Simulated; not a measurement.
**In (sc type): how the settings move a single-point run**

How sensitive is a single-point run of In (sc type) to its settings? A reference run comes first, then one run with altered input.

Program: an electronic-structure code. Level of theory: reference: DFT, PBEsol, all-electron PAW with datasets made for the crystal, scalar-relativistic. These are calculated values, not measurements.

1 further run of the same task is left out (it didn't finish). Runs told in other sessions of the task aren't counted.

## (1) The structure to begin with

The structure is cubic, space group Pm-3m (No. 221). Conventional cell: a = 2.468 Å, b = 2.468 Å, c = 2.468 Å, α = 90.00°, β = 90.00°, γ = 90.00°. Around In (site symmetry m-3m) lie 6 In at 2.47 Å.

As a file:

```cif
data_structure
_symmetry_space_group_name_H-M 'Pm-3m'
_symmetry_Int_Tables_number 221
_cell_length_a 2.4680
_cell_length_b 2.4680
_cell_length_c 2.4680
_cell_angle_alpha 90.000
_cell_angle_beta 90.000
_cell_angle_gamma 90.000
_cell_volume 15.03
loop_
_atom_site_label
_atom_site_type_symbol
_atom_site_symmetry_multiplicity
_atom_site_Wyckoff_symbol
_atom_site_fract_x
_atom_site_fract_y
_atom_site_fract_z
_atom_site_occupancy
In1 In 1 a 0.00000 0.00000 0.00000 1
```

## (2) Reference

input.yaml

```yaml
crystal:
  lattice:
    - [2.467975946, 0.0, 0.0]
    - [0.0, 2.467975946, 0.0]
    - [0.0, 0.0, 2.467975946]
  atoms:
    - { symbol: In, position: [0.0, 0.0, 0.0] }
kpoints:
  mp_grid: { grid: [14, 14, 14] }
scf:
  occupations: { method: fermi_dirac, width: 0.05 }
hamiltonian:
  xc: pbesol
  pseudopotentials: { kind: all_electron, datasets: crystal }
output:
  forces: true
  stress: true
  eigenvalues: true
```

Started as:

```bash
dft run input.yaml --threads 1 --pin off --max-ram 2048MiB --backend cpu --events-out ev --progress --plain --runs-dir out
```

From the output:

```text
[...]
Basis set: ecut = 340 eV, 203 PW (Γ), exchange–correlation on 30×30×30 points (8 copies of the dense FFT grid, shifted against one another)
[...]
k-points: 120 of 2744
[...]
SCF iter   1: F=—  HF=-159971.246979 eV  |F-HF|=—  |Δ(HF+E_count)|=         —  Δρ=5.61e-2  dr2=3.96e-1  ethr=3.21e-3  ⟨swp⟩=2.6  Hψ=7418  notcnv=0
preconditioner: auto → none  [metal: Δε(μ)=0.100 eV  Ē_g=24.039 eV  σ=0.050 eV  W_gap=0.43  n_scr=6 (ndim 8)  ℏωp=34.5 eV  f_vac=0.000  D(μ)=0.55/eV (n_scr^D=6)  sad-step TF]
SCF iter   2: F=—  HF=-159971.163942 eV  |F-HF|=—  |Δ(HF+E_count)|=   8.30e-2  Δρ=3.28e-2  dr2=1.39e-1  ethr=3.05e-3  ⟨swp⟩=2.0  Hψ=2643  notcnv=0  defer=1
[...]
SCF iter   6: F=—  HF=-159971.092879 eV  |F-HF|=—  |Δ(HF+E_count)|=   4.84e-5  Δρ=5.11e-5  dr2=1.83e-7  ethr=4.79e-7  ⟨swp⟩=3.0  Hψ=2866  notcnv=0
SCF iter   7: F=-159971.092879 eV  HF=-159971.092879 eV  |F-HF|=1.16e-8  |Δ(HF+E_count)|=   1.38e-7  Δρ=1.43e-5  dr2=1.63e-8  ethr=1.41e-9  ⟨swp⟩=2.7  Hψ=2255  notcnv=0
[...]
SCF converged after 7 iterations
Free energy (F): -159971.092877 eV
[...]
E sigma→0 (E₀):  -159971.090814 eV
[...]
Fermi energy:    26.037133 eV
[...]
  P = ⅓ Tr σ = 113.4272 GPa (1134.272 kbar)
[...]
```

It took 9.7 s on 1 thread of Arm Neoverse N1, shared host; peak memory 0.41 GiB.

## (3) Changed: occupations.method tetrahedron, dispersion d3bj, width left out

Changes to input.yaml since step 2:

```diff
@@ -10,3 +10,3 @@
 scf:
-  occupations: { method: fermi_dirac, width: 0.05 }
+  occupations: { method: tetrahedron }
 hamiltonian:
@@ -14,2 +14,3 @@
   pseudopotentials: { kind: all_electron, datasets: crystal }
+  dispersion: d3bj
 output:
```

Started as:

```bash
dft run input.yaml --threads 1 --pin off --max-ram 2048MiB --backend cpu --events-out ev --progress --plain --runs-dir out
```

Output:

```text
Warning: output.forces, output.stress, relax.cell or npt_langevin: where a Kohn–Sham band that disperses or a degenerate level is filled in part under the method tetrahedron, the forces or the stress that this run publishes need not agree with its energy (scf.occupations.method in the input reference, under Limitations); prefer a smearing scheme for the forces or the stress
hamiltonian.pseudopotentials.datasets: crystal makes datasets for this crystal and solves the spheres of its atoms anew in each pass: cutoff 340.0 eV, the density's 1360.0 eV; for an error of 0.50 meV an atom under PBE, 0.5 meV for the cell; an energy difference from a run of another recipe may be off by several times the error for the cell, under r2SCAN by more, where some 0.1 meV an atom stays at smaller errors; In in spheres of 1.233 Å, 13 of its electrons in bands, 8 on its site; only band paths and densities of states list, in semicore columns, the levels of the semicore shells that are solved separately: 4s of In, 4p of In
Engine: dft
Pseudopotentials: kind: all_electron
Pseudopotential: In, paw, valence charge 21, recommended cutoff 340 eV (normal), Koelling and Harmon's equation, gaussian nucleus
Functional definition: PBEsol
  exchange = pbesol_x
  correlation = pbesol_c
davidson cushion auto → on  (no smearing: the cushion is to keep the highest requested band from converging to the state above it; pin scf.eigensolver.cushion to override)
Crystal: 1 atoms, lattice volume = 15.032 Å³
Basis set: ecut = 340 eV, 203 PW (Γ), exchange–correlation on 30×30×30 points (8 copies of the dense FFT grid, shifted against one another)
Bands: 11, of which v1, the nominal top of the filled ones, is band 7 counted from 1 (6 counted from 0)
Symmetry: 48 space group operations
Space group: Pm-3m (ITA 221), of the structure as read, at distance tolerance 2.5e-5 Å
k-points: 120 of 2744
Non-local potential: In, projectors of the file, l = 0: 1, l = 1: 1, l = 2: 2
PAW form: soft (Blöchl's): semilocal exchange-correlation on the pseudo side does not see the compensation charge
PAW one-centre angular grid: In, 590 points (default); XC on its mesh's 1831 points in the sphere
Initial density: superposition of atomic densities (neutral atoms: chi_scale 0, normalization atom)
Initial wavefunctions: pseudopotential atomic-orbital guess
Functional: x = pbesol(κ = 0.804, μ = 0.12345679012345678), c = pbesol(β = 0.046)
iter 1 solved again at ethr=3.19e-3 eV; its pass at ethr=1.00e-1 eV (dr2=4.15e-1 eV) is discarded
SCF iter   1: F=—  HF=-159971.879174 eV  |F-HF|=—  |Δ(HF+E_count)|=         —  Δρ=5.64e-2  dr2=4.01e-1  ethr=3.19e-3  ⟨swp⟩=2.3  Hψ=8265  notcnv=0
preconditioner: auto → none  [metal: no gap  n_scr=6 (ndim 8)  ℏωp=34.5 eV  f_vac=0.000  sad-step TF]
SCF iter   2: F=—  HF=-159971.795531 eV  |F-HF|=—  |Δ(HF+E_count)|=   8.36e-2  Δρ=3.28e-2  dr2=1.39e-1  ethr=3.08e-3  ⟨swp⟩=2.0  Hψ=3121  notcnv=0
iter 3 solved again at ethr=3.45e-6 eV; its pass at ethr=1.07e-3 eV (dr2=4.49e-4 eV) is discarded
SCF iter   3: F=—  HF=-159971.720283 eV  |F-HF|=—  |Δ(HF+E_count)|=   7.52e-2  Δρ=3.15e-3  dr2=4.86e-4  ethr=3.45e-6  ⟨swp⟩=3.0  Hψ=7704  notcnv=0
SCF iter   4: F=—  HF=-159971.724132 eV  |F-HF|=—  |Δ(HF+E_count)|=   3.85e-3  Δρ=2.39e-3  dr2=4.51e-4  ethr=3.45e-6  ⟨swp⟩=3.0  Hψ=4359  notcnv=0
SCF iter   5: F=—  HF=-159971.724622 eV  |F-HF|=—  |Δ(HF+E_count)|=   4.90e-4  Δρ=6.99e-4  dr2=6.32e-5  ethr=3.45e-6  ⟨swp⟩=3.0  Hψ=4658  notcnv=0
SCF iter   6: F=—  HF=-159971.724573 eV  |F-HF|=—  |Δ(HF+E_count)|=   4.84e-5  Δρ=4.88e-5  dr2=1.55e-7  ethr=4.86e-7  ⟨swp⟩=3.0  Hψ=4107  notcnv=0
SCF iter   7: F=-159971.724573 eV  HF=-159971.724573 eV  |F-HF|=1.49e-8  |Δ(HF+E_count)|=   5.20e-7  Δρ=1.52e-5  dr2=1.90e-8  ethr=1.19e-9  ⟨swp⟩=3.0  Hψ=3413  notcnv=0  defer=1
SCF 1 converged in 7 iterations: F = -159971.724570 eV  dr2 = 1.90e-8
  Residual-converged pass: ⟨swp⟩=3.0  Hψ=3096  notcnv=0  max |occ|·‖R‖ = 3.7e-6 eV (tolerance 3.7e-6 eV)  dr2=1.92e-8  dr2_onsite=1.70e-8  max |Δocc| = 3.0e-11
SCF converged after 7 iterations
Stability not checked: this state was not tested for a lower state beside it, because cold or Methfessel-Paxton smearing, or corrected tetrahedra, fill the levels in a way that the test cannot read (fill_not_monotonic; see scf.lower_state_search)
Free energy (F): -159971.724570 eV
Harris-Foulkes:  -159971.724570 eV  (|F-HF|=1.49e-8)
Internal energy: -159971.724547 eV  (E = F + TS)
E sigma→0 (E₀):  -159971.724570 eV
Entropy (-TS):   -0.000023 eV (-0.023 meV/atom)
Past the cutoff: the bands carry plane waves up to 1.75 times it, of which those up to 1.5 times it add -0.000393 eV an atom, each by itself; the spheres take 0.000475 eV an atom off the energy for waves past 1.75 times it
By the cutoff:   a pressure is off by up to 0.011 GPa (1.2 times the spheres' own share and the shells' term, over an atom's volume, and 0.004 GPa: a bound that held against runs at twice the plane waves)
Past the cutoffs: a stress includes 0.0040 GPa for waves and charges beyond them, in addition to the slope of what the spheres take
In the spheres:  the bands' charges fall short by 6.4e-7 e at most (sound up to 1e-3), those of shells solved beside the bands by 1.8e-7 e (sound up to 5e-4)
Fermi energy:    26.030989 eV
--- Per-component energies (eV) ---
  The terms above E_closure are by the made datasets' own strengths, without shells solved beside the bands.
--- Forces (eV/Å), atoms counted from 1 ---
  atom   1  In     0.00000000     0.00000000    -0.00000000
  max |Σ_I F_I| component: 1.89e-31 eV/Å
--- Stress (GPa, compression-positive) ---
      106.309549      -0.000000       0.000000
       -0.000000     106.309549       0.000000
       -0.000000       0.000000     106.309549
  P = ⅓ Tr σ = 106.3095 GPa (1063.095 kbar)
  It holds what live shells' own plane waves past their cutoff add
--- Band table (eV; the first three rows and the last of 120) ---
  k-point 0: bands = ["8.1731", "8.1731", "11.2390", "11.2390", "11.2390", "11.5520", "36.4552", "36.4552", "36.4552"]
  k-point 1: bands = ["8.1857", "8.2598", "11.1898", "11.1898", "11.2431", "11.6974", "35.0311", "36.6552", "36.6552"]
  k-point 2: bands = ["8.2208", "8.4929", "11.0539", "11.0539", "11.2546", "12.1484", "32.4045", "37.2377", "37.2377"]
  k-point 119: bands = ["8.9941", "8.9941", "8.9941", "12.0907", "12.0907", "29.5011", "29.5011", "29.5011", "32.4113"]
```

Wall time 10 s (1 thread of Arm Neoverse N1, shared host); peak memory 0.41 GiB.

The energy moves by -633.8 meV/atom, nearly all of it the dispersion term itself (-630.3 meV/atom); that offset belongs to the model and is no gain or loss of stability; the pressure goes from 113.4 to 106.3 GPa.

## (4) All runs together

```csv
run,ending,energy change,pressure (GPa),gap (eV),force (eV/Å),cycles,time
reference,converged,0,113.4,0.00,0.00,7,9.7 s
"1: occupations.method tetrahedron, dispersion d3bj, width left out",converged,-633.8 meV/atom (σ→0) (dispersion and other settings together),106.3,0.00,0.00,7,10 s
```

Residual by cycle in the longest SCF loop of each run; runs are numbered as in the table. The quantity is the density residual dr2, in eV.

```csv
cycle,reference,run 1
1,0.396,0.401
2,0.139,0.139
3,5.5e-4,4.9e-4
4,4.0e-4,4.5e-4
5,6.2e-5,6.3e-5
6,1.8e-7,1.5e-7
7,1.6e-8,1.9e-8
```

The energy moves by -633.8 meV/atom, nearly all of it the dispersion term itself (-630.3 meV/atom); that offset belongs to the model and is no gain or loss of stability; the pressure goes from 113.4 to 106.3 GPa. The structure is not at rest: the sound run finds 113 GPa, so these are no properties of the relaxed crystal. 
